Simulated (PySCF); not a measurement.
# C₃H₂F₃NO₂: a tour of settings, part 2 of 2

PySCF 2.14.0. Atoms count from 0.

## (5) Spin-spin couplings: wB97X-D/6-31G

The job: settings as JSON, then the geometry in Å.

```
{"job": {"kind": "j", "xc": "wB97X-D", "basis": "6-31G", "scf": {"aux": "def2-qzvpp-jkfit"}, "grid": 4}, "charge": 0, "multiplicity": 1}
N     -2.003437     0.445217    -0.103803
C     -0.693024     0.698265     0.028597
O     -0.183321     1.776107     0.199814
C      0.133214    -0.599684    -0.065322
O     -0.338842    -1.686067    -0.233553
C      1.663739    -0.380641     0.080387
F      2.327036    -1.535179    -0.011652
F      2.129304     0.423962    -0.876806
F      1.963886     0.157491     1.263967
H     -2.666265     1.201987    -0.064172
H     -2.326866    -0.498788    -0.243421
```

Method: wB97X-D/6-31G indirect spin-spin coupling, non-relativistic, gas phase.

Standard output:

```text
final grid: 288144 points
cycle   1  E = -619.3508837496  dE =  2.296e+00  |g| = 1.514e+00  |ddm| = 3.724e+00
cycle   2  E = -618.6668410874  dE =  6.840e-01  |g| = 2.566e+00  |ddm| = 4.403e+00
cycle   3  E = -619.8601913692  dE = -1.193e+00  |g| = 1.932e-01  |ddm| = 2.814e+00
cycle   4  E = -619.8657375047  dE = -5.546e-03  |g| = 1.089e-01  |ddm| = 2.103e-01
cycle   5  E = -619.8678508412  dE = -2.113e-03  |g| = 1.719e-02  |ddm| = 1.143e-01
cycle   6  E = -619.8679237727  dE = -7.293e-05  |g| = 9.341e-03  |ddm| = 3.216e-02
cycle   7  E = -619.8679442184  dE = -2.045e-05  |g| = 4.069e-03  |ddm| = 1.816e-02
cycle   8  E = -619.8679491241  dE = -4.906e-06  |g| = 6.740e-04  |ddm| = 8.844e-03
cycle   9  E = -619.8679494332  dE = -3.092e-07  |g| = 2.650e-04  |ddm| = 2.571e-03
cycle  10  E = -619.8679494606  dE = -2.737e-08  |g| = 1.262e-04  |ddm| = 4.874e-04
cycle  11  E = -619.8679494669  dE = -6.307e-09  |g| = 4.262e-05  |ddm| = 2.771e-04
cycle  12  E = -619.8679494678  dE = -8.697e-10  |g| = 6.903e-06  |ddm| = 1.241e-04
converged SCF energy = -619.8679494678

Indirect spin-spin couplings (Hz)
  i      j    bonds     total        FC       PSO       DSO        SD
  0 N    6 F    4     -1.372    -1.428    -0.006     0.104    -0.042
  0 N    9 H    1    -87.292   -84.878    -2.019    -0.395         -
  0 N   10 H    1    -86.195   -83.905    -1.867    -0.423         -
  1 C    6 F    3      6.452     5.964     0.331    -0.194     0.350
  1 C    7 F    3     -2.009    -2.056    -0.072     0.193    -0.075
  1 C    8 F    3     -1.986    -2.037    -0.067     0.192    -0.074
  1 C    9 H    2      0.178     1.629    -1.026    -0.425         -
  1 C   10 H    2      3.983     5.385    -1.046    -0.356         -
  2 O    6 F    4      1.422     0.071     0.941     0.160     0.250
  2 O    7 F    4     -4.237    -4.364     0.789    -0.116    -0.547
  2 O    8 F    4     -4.060    -4.165     0.766    -0.116    -0.545
  2 O    9 H    3      2.814     0.921     1.825     0.068         -
  2 O   10 H    3      1.571    -0.568     1.732     0.406         -
  3 C    6 F    2     33.580    29.661     1.885     0.256     1.779
  3 C    7 F    2     31.203    30.334    -0.364     0.340     0.892
  3 C    8 F    2     31.067    30.249    -0.398     0.340     0.875
  3 C    9 H    3      7.015     7.313     0.185    -0.482         -
  3 C   10 H    3     -0.206    -0.259    -0.227     0.280         -
  4 O    6 F    3     -4.830    -0.086    -2.999    -0.070    -1.674
  4 O    7 F    3      1.454    -1.021    -0.725     0.129     3.072
  4 O    8 F    3      1.579    -1.031    -0.640     0.128     3.121
  5 C    6 F    1   -336.365  -312.010   -32.930     1.742     6.832
  5 C    7 F    1   -341.144  -319.049   -31.042     1.762     7.185
  5 C    8 F    1   -341.077  -318.999   -31.004     1.761     7.165
  5 C    9 H    4      1.259     1.412     0.129    -0.281         -
  5 C   10 H    4     -0.242    -0.227     0.111    -0.126         -
  6 F    7 F    2    119.251    78.299   -13.654     0.267    54.339
  6 F    8 F    2    119.649    78.708   -13.723     0.268    54.396
  6 F    9 H    5      0.725     1.401     0.533    -1.290     0.080
  6 F   10 H    5     -0.421    -0.016     0.365    -0.771     0.002
  7 F    8 F    2    183.710    92.413    28.071     0.289    62.937
  7 F    9 H    5     -0.629    -0.008     0.382    -1.013     0.010
  7 F   10 H    5     -0.286     0.147     0.479    -0.882    -0.030
  8 F    9 H    5     -0.626    -0.006     0.384    -1.014     0.010
  8 F   10 H    5     -0.286     0.143     0.481    -0.880    -0.029
  9 H   10 H    2     -2.197     0.993     2.303    -5.493         -
```

Wall time 22 s (1 thread of Arm Neoverse V1, shared host); peak memory 0.57 GiB.

The basis is not made for couplings: without tight functions at the nuclei these values are rough.

A choice of the couplings up to four bonds, sorted by the number of bonds, with means over like pairs; isotopes 13C, 19F, 1H, 15N, 17O:

```csv
pair,bonds,J (Hz),Fermi contact (Hz),dihedral (°)
C5–F6,1,-339.5,-316.7,–
N0–H9,1,-87.3,-84.9,–
N0–H10,1,-86.2,-83.9,–
F6–F7,2,140.9,83.1,–
C3–F6,2,31.9,30.1,–
C1–H10,2,4.0,5.4,–
H9–H10,2,-2.2,1.0,–
C3–H9,3,7.0,7.3,-180
O2–H9,3,2.8,0.9,0
O2–H10,3,1.6,-0.6,-180
O2–F6,4,-2.3,-2.8,–
C5–H9,4,1.3,1.4,–
```

The spin-dipole term was solved for some atoms only; pairs without it lack that part.

The response was solved for the nuclei of F, H alone, so couplings that need other nuclei can be missing.

Quadrupole couplings from the field gradients of the same density:

```csv
atom,isotope,eQq/h (MHz),η
O4,17O,12.5,0.52
O2,17O,10.3,0.03
N0,14N,-4.204,0.14
```

Joined with the shifts from before (PBE0/pcSseg-1, scaled to CDCl3 for protons on carbon, raw for the others), the couplings predict the line list below for 400 MHz.

1H NMR δ 6.57 (br, 1H), 4.81 (br, 1H).

## (6) Shielding tensors: HF/pcSseg-1

Settings changed since step 5:

```diff
@@ -1,2 +1,2 @@
-{"job": {"kind": "j", "xc": "wB97X-D", "basis": "6-31G", "scf": {"aux": "def2-qzvpp-jkfit"}, "grid": 4}, "charge": 0, "multiplicity": 1}
+{"job": {"kind": "nmr", "xc": "HF", "basis": "pcSseg-1", "pop": false, "scf": {"aux": "def2-qzvpp-jkfit"}}, "charge": 0, "multiplicity": 1}
 N     -2.003437     0.445217    -0.103803
```

With the program's defaults for keys left out, this is: GIAO HF/pcSseg-1 NMR shielding, non-relativistic, gas phase.

Standard output:

```text
final grid: 112592 points
cycle   1  E = -616.7750858281  dE =  2.257e+00  |g| = 1.394e+00  |ddm| = 3.120e+00
cycle   2  E = -616.9552728970  dE = -1.802e-01  |g| = 1.157e+00  |ddm| = 1.576e+00
cycle   3  E = -617.1801071484  dE = -2.248e-01  |g| = 1.162e-01  |ddm| = 7.967e-01
cycle   4  E = -617.1844280579  dE = -4.321e-03  |g| = 5.464e-02  |ddm| = 1.170e-01
cycle   5  E = -617.1853811342  dE = -9.531e-04  |g| = 1.680e-02  |ddm| = 7.564e-02
cycle   6  E = -617.1855635665  dE = -1.824e-04  |g| = 8.576e-03  |ddm| = 3.293e-02
cycle   7  E = -617.1856134769  dE = -4.991e-05  |g| = 2.702e-03  |ddm| = 2.236e-02
cycle   8  E = -617.1856176468  dE = -4.170e-06  |g| = 9.911e-04  |ddm| = 5.816e-03
cycle   9  E = -617.1856180205  dE = -3.736e-07  |g| = 3.586e-04  |ddm| = 1.374e-03
cycle  10  E = -617.1856180702  dE = -4.975e-08  |g| = 7.662e-05  |ddm| = 4.959e-04
cycle  11  E = -617.1856180737  dE = -3.448e-09  |g| = 2.221e-05  |ddm| = 1.430e-04
cycle  12  E = -617.1856180738  dE = -1.810e-10  |g| = 8.274e-06  |ddm| = 3.613e-05
converged SCF energy = -617.1856180738

GIAO shielding tensors (ppm)
atom      isotropic    diamagn.    paramagn.     s11        s22        s33       span
  0 N      172.164     323.978    -151.813     72.282    197.911    246.300    174.017
  1 C       31.401     244.455    -213.053    -85.562     74.203    105.563    191.124
  2 O      -58.970     399.844    -458.814   -295.965   -255.065    374.120    670.085
  3 C        8.422     252.201    -243.779   -112.326     40.770     96.821    209.147
  4 O     -343.569     398.552    -742.121   -883.502   -537.295    390.089   1273.591
  5 C       84.991     237.420    -152.428     75.233     79.567    100.174     24.941
  6 F      305.692     468.705    -163.013    223.845    308.955    384.276    160.431
  7 F      294.959     472.052    -177.093    209.595    300.336    374.945    165.350
  8 F      294.929     472.059    -177.129    209.573    300.251    374.965    165.392
  9 H       26.912      29.179      -2.268     21.683     23.458     35.594     13.912
 10 H       25.462      31.568      -6.106     19.186     25.092     32.107     12.921
```

Run time: 7.2 s. Hardware: 1 thread of Arm Neoverse V1, shared host; peak memory 0.77 GiB.

This run: δ C3 185.0, C1 162.0, C5 108.4, N0 95.4, H10 6.69, H9 5.24 ppm.

## (7) Side by side: NMR shifts

Shifts (ppm) of some atoms, chosen among heavy atoms and hydrogens apart, means over like atoms, with basis size and wall time:

```csv
run,C5,H10,H9,N0,O4,O2,F6,functions,time
PBE0/pcSseg-1,125.5,6.57,4.81,110.5,649.1,404.6,-87.2,163,23 s
HF/pcSseg-1,108.4,6.69,5.24,95.4,678.2,393.6,-57.1,163,7.2 s
```

## (8) Results

This closing draws on all 2 parts.

```
                                                                 quantity                                            value
                                   13C shifts against TMS (PBE0/pcSseg-1)                          188.4, 157.6, 125.5 ppm
                                    1H shifts against TMS (PBE0/pcSseg-1)                                   6.57, 4.81 ppm
                                   15N shifts against NH3 (PBE0/pcSseg-1)                                        110.5 ppm
                                   17O shifts against H2O (PBE0/pcSseg-1)                                 649.1, 404.6 ppm
19F shifts against CFCl3 (PBE0/pcSseg-1, means over atoms taken as alike)                                        -87.2 ppm
                                    surface potential, least and greatest                               -1.53 V and 2.39 V
                                          lowest singlet (PBE0/def2-SVPD)                      3.10 eV (399 nm), f = 0.000
                                 brightest single state of those computed                      state 2, 4.80 eV, f = 0.028
                                                           lowest triplet                                          2.56 eV
                            largest coupling of the table (wB97X-D/6-31G)                         1J(C,F) C5–F6, -339.5 Hz
                                                 range of the shift of F6                               -87.2 to -57.1 ppm
                                            property runs in this session  5, of which 1 failed and 0 gave unsound results
```

Single values in the summary come from the first run of each kind that ended normally (PBE0/pcSseg-1; PBE0/def2-SVPD; wB97X-D/6-31G), which need not be the best level. The most deshielded carbon is C3 (ketone carbonyl carbon), at 188.4 ppm: the double bond to the heteroatom, with no lone-pair donor beside it, deshields it most. At PBE0/pcSseg-1: The largest span, 1205 ppm, is at O4, where the paramagnetic term is -712 ppm. At PBE0/pcSseg-1, counted by nearest atom on the grid, the HOMO lies on O2 49 %; O4 21 %, the LUMO on C3 38 %; O4 29 %. The first singlet state (HOMO→LUMO 0.97) lies at 3.10 eV and is dark; of the 6 states computed, the strongest absorption comes from state 2 at 4.80 eV. The lowest triplet lies 0.55 eV below the lowest singlet (triplets in Tamm-Dancoff, singlets in full TDDFT). In the run at wB97X-D/6-31G, the largest coupling of the table is C5–F6 (mean over like pairs), -339.5 Hz, of which the Fermi-contact term gives -316.7 Hz. Couplings across rotatable bonds belong to this one conformer; where others are populated, the observed values are averages. Density functionals describe couplings to fluorine poorly, F–F couplings above all, so those rows are rough. In ppm, F6 (with its like atoms) moves most: its shift spreads over 30.1 ppm, from -87.2 (PBE0/pcSseg-1) to -57.1 (HF/pcSseg-1). Couplings from bases without tight functions are rough.
